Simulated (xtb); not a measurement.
**C2H11GaN2 (SMILES CN[CH2][GaH2-][NH3+]): GFN2-xTB**

What is the energy change on altering one bond length of C2H11GaN2 at GFN2-xTB? 

The results are computed with xtb 6.7.1.

15 further runs of the same task are left out: 1 that didn't finish, 14 set aside as unsound or not needed.

## 1. Starting point

C2H11GaN2: 16 atoms, total charge 0, spin state singlet. As SMILES, `CN[CH2][GaH2-][NH3+]`. The shape comes from GFN2-xTB, which is rough for such elements, and wasn't checked as a minimum. This is one conformer, not always the lowest.

Bond lengths: C1–N2 1.454 Å, N2–C3 1.478 Å, C3–Ga4 2.045 Å, Ga4–N5 2.115 Å, C1–H6 1.096 Å, C1–H7 1.098 Å, C1–H8 1.091 Å, N2–H9 1.020 Å, C3–H10 1.102 Å, C3–H11 1.103 Å, Ga4–H12 1.550 Å, Ga4–H13 1.554 Å, N5–H14 1.018 Å, N5–H15 1.018 Å, N5–H16 1.040 Å. Some angles: C1–N2–C3 110.8°, N2–C3–Ga4 106.1°, C3–Ga4–N5 91.2°, C1–N2–H9 108.6°, C3–N2–H9 109.9°, N2–C1–H6 108.0°, N2–C1–H7 113.0°, N2–C1–H8 109.5°, N2–C3–H10 106.9°, N2–C3–H11 110.6°.

## 2. Energy and gradient at GFN2-xTB

Input file .CHRG:

```
0
```

Input file .UHF:

```
0
```

Input file geom.xyz:

```xyz
16
C2H11GaN2
C     -0.766790    -1.595640    -0.455170
N      0.238400    -1.111290     0.476330
C      1.292220    -0.356650    -0.234320
Ga     0.462710     1.445850    -0.729590
N     -0.708570     1.439840     1.031160
H     -1.193150    -0.730100    -0.974920
H     -0.357040    -2.276730    -1.212480
H     -1.554280    -2.113290     0.094700
H      0.649250    -1.911970     0.955870
H      2.103010    -0.178700     0.489840
H      1.738560    -0.972340    -1.033340
H      1.321300     2.727470    -0.582800
H     -0.625520     1.604870    -1.826880
H     -0.309900     1.948390     1.817290
H     -1.701010     1.659390     0.981110
H     -0.589200     0.420920     1.203170
```

Started as:

```bash
$ xtb geom.xyz --grad | tee xtb.out
```

The log of the run:

```text
* xtb version 6.7.1
[...]
          :  # basis functions                  37          :
[...]
          :  # electrons                        32          :
[...]
          :  Hamiltonian                  GFN2-xTB          :
[...]
          :  net charge                          0          :
          :  unpaired electrons                  0          :
[...]
   *** convergence criteria satisfied after 12 iterations ***
[...]
         ::                     SUMMARY                     ::
         :::::::::::::::::::::::::::::::::::::::::::::::::::::
         :: total energy             -16.894703266071 Eh    ::
         :: gradient norm              0.000987257871 Eh/a0 ::
         :: HOMO-LUMO gap              6.153940370842 eV    ::
         ::.................................................::
         :: SCC energy               -17.075784786887 Eh    ::
         :: -> isotropic ES            0.031398485112 Eh    ::
         :: -> anisotropic ES          0.002778177080 Eh    ::
         :: -> anisotropic XC          0.011688886777 Eh    ::
         :: -> dispersion             -0.009738049267 Eh    ::
         :: repulsion energy           0.181081520816 Eh    ::
         :: add. restraining           0.000000000000 Eh    ::
         :: total charge              -0.000000000000 e     ::
         :::::::::::::::::::::::::::::::::::::::::::::::::::::
[...]
        16        2.0000           -0.3582531              -9.7486 (HOMO)
        17                         -0.1320999              -3.5946 (LUMO)
[...]
     #   Z          covCN         q      C6AA      α(0)
     1   6          3.693    -0.024    21.184     6.585
     2   7          2.707    -0.247    26.438     7.637
     3   6          3.616    -0.045    21.880     6.748
     4  31          3.446    -0.150   222.761    33.471
     5   7          3.325    -0.283    27.279     7.757
     6   1          0.924     0.070     2.088     2.260
     7   1          0.924     0.024     2.670     2.556
     8   1          0.924     0.028     2.612     2.527
     9   1          0.860     0.123     1.601     1.982
    10   1          0.923     0.024     2.667     2.554
    11   1          0.923     0.006     2.955     2.688
    12   1          0.906    -0.082     4.985     3.493
    13   1          0.905    -0.091     5.252     3.585
    14   1          0.860     0.201     1.103     1.645
[...]
molecular dipole:
                 x           y           z       tot (Debye)
 q only:       -1.059      -0.470       1.548
   full:       -0.931      -1.005       1.783       5.716
molecular quadrupole (traceless):
[...]
          | TOTAL ENERGY              -16.894703266071 Eh   |
          | GRADIENT NORM               0.000987257871 Eh/α |
          | HOMO-LUMO GAP               6.153940370842 eV   |
           -------------------------------------------------
[...]
```

Standard error:

```text
normal termination of xtb
```

It took 0.038 s on 1 thread of Arm Neoverse N1, shared host.

## 3. The distorted shape, same level

Input file xcontrol:

```
$chrg 0
$spin 0
$end
```

Input file coord:

```
$coord angs
    -0.1368320    -1.1815420    -0.8950420  C
     0.8683580    -0.6971920     0.0364580  N
     1.9221780     0.0574480    -0.6741920  C
     1.0926680     1.8599480    -1.1694620  Ga
    -0.0786120     1.8539380     0.5912880  N
    -0.5631920    -0.3160020    -1.4147920  H
     0.2729180    -1.8626320    -1.6523520  H
    -1.5542800    -2.1132900     0.0947000  H
     1.2792080    -1.4978720     0.5159980  H
     2.7329680     0.2353980     0.0499680  H
     2.3685180    -0.5582420    -1.4732120  H
     1.9512580     3.1415680    -1.0226720  H
     0.0044380     2.0189680    -2.2667520  H
     0.3200580     2.3624880     1.3774180  H
    -1.0710520     2.0734880     0.5412380  H
     0.0407580     0.8350180     0.7632980  H
$end
```

Started as:

```bash
$ xtb coord --gfn 2 --input xcontrol --grad --json --parallel 1 > out.txt 2> xtb.err
```

The log of the run, shortened:

```text
* xtb version 6.7.1
[...]
          :  # basis functions                  37          :
[...]
          :  # electrons                        32          :
[...]
          :  Hamiltonian                  GFN2-xTB          :
[...]
          :  net charge                          0          :
          :  unpaired electrons                  0          :
[...]
   *** convergence criteria satisfied after 13 iterations ***
[...]
         ::                     SUMMARY                     ::
         :::::::::::::::::::::::::::::::::::::::::::::::::::::
         :: total energy             -16.782370013718 Eh    ::
         :: gradient norm              0.078429214460 Eh/a0 ::
         :: HOMO-LUMO gap              2.152866673785 eV    ::
         ::.................................................::
         :: SCC energy               -16.946488500397 Eh    ::
         :: -> isotropic ES            0.030751203958 Eh    ::
         :: -> anisotropic ES          0.002419146660 Eh    ::
         :: -> anisotropic XC          0.012865676896 Eh    ::
         :: -> dispersion             -0.010328121809 Eh    ::
         :: repulsion energy           0.164118486679 Eh    ::
         :: add. restraining           0.000000000000 Eh    ::
         :: total charge               0.000000000000 e     ::
         :::::::::::::::::::::::::::::::::::::::::::::::::::::
[...]
        16        2.0000           -0.3695335             -10.0555 (HOMO)
        17                         -0.2904171              -7.9027 (LUMO)
[...]
molecular dipole:
                 x           y           z       tot (Debye)
 q only:       -0.529      -0.067       1.351
   full:       -0.405      -0.620       1.590       4.458
molecular quadrupole (traceless):
[...]
          | TOTAL ENERGY              -16.782370013718 Eh   |
          | GRADIENT NORM               0.078429214460 Eh/α |
          | HOMO-LUMO GAP               2.152866673785 eV   |
           -------------------------------------------------
[...]
```

Standard error:

```text
normal termination of xtb
```

Run time: 0.042 s. Hardware: 1 thread of Arm Neoverse N1, shared host.

## 4. Summary of results

Level: GFN2-xTB.

```
                                                         quantity          value
                                        first shape: total energy   -16.89470 Eh
                                       first shape: dipole moment         5.72 D
                                         first shape: HOMO energy       -9.75 eV
                                         first shape: LUMO energy       -3.59 eV
                                       first shape: HOMO–LUMO gap        6.15 eV
                                   first shape: dispersion energy  -25.57 kJ/mol
                            first shape: largest force on an atom     0.025 eV/Å
                      first shape: mean polarisability (D4 model)     88.6 bohr³
                                    distorted shape: total energy   -16.78237 Eh
                                   distorted shape: dipole moment         4.46 D
                                     distorted shape: HOMO energy      -10.06 eV
                                     distorted shape: LUMO energy       -7.90 eV
                                   distorted shape: HOMO–LUMO gap        2.15 eV
                               distorted shape: dispersion energy  -27.12 kJ/mol
                        distorted shape: largest force on an atom     3.422 eV/Å
                  distorted shape: mean polarisability (D4 model)     94.7 bohr³
energy change with the C1–H8 bond stretched from 1.091 to 1.964 Å       3.057 eV
```

In words: With the C1–H8 bond stretched from 1.091 to 1.964 Å the energy rises by 3.06 eV (70 kcal/mol). Mulliken charges (first shape) run from -0.28 on N5 to +0.25 on H16.
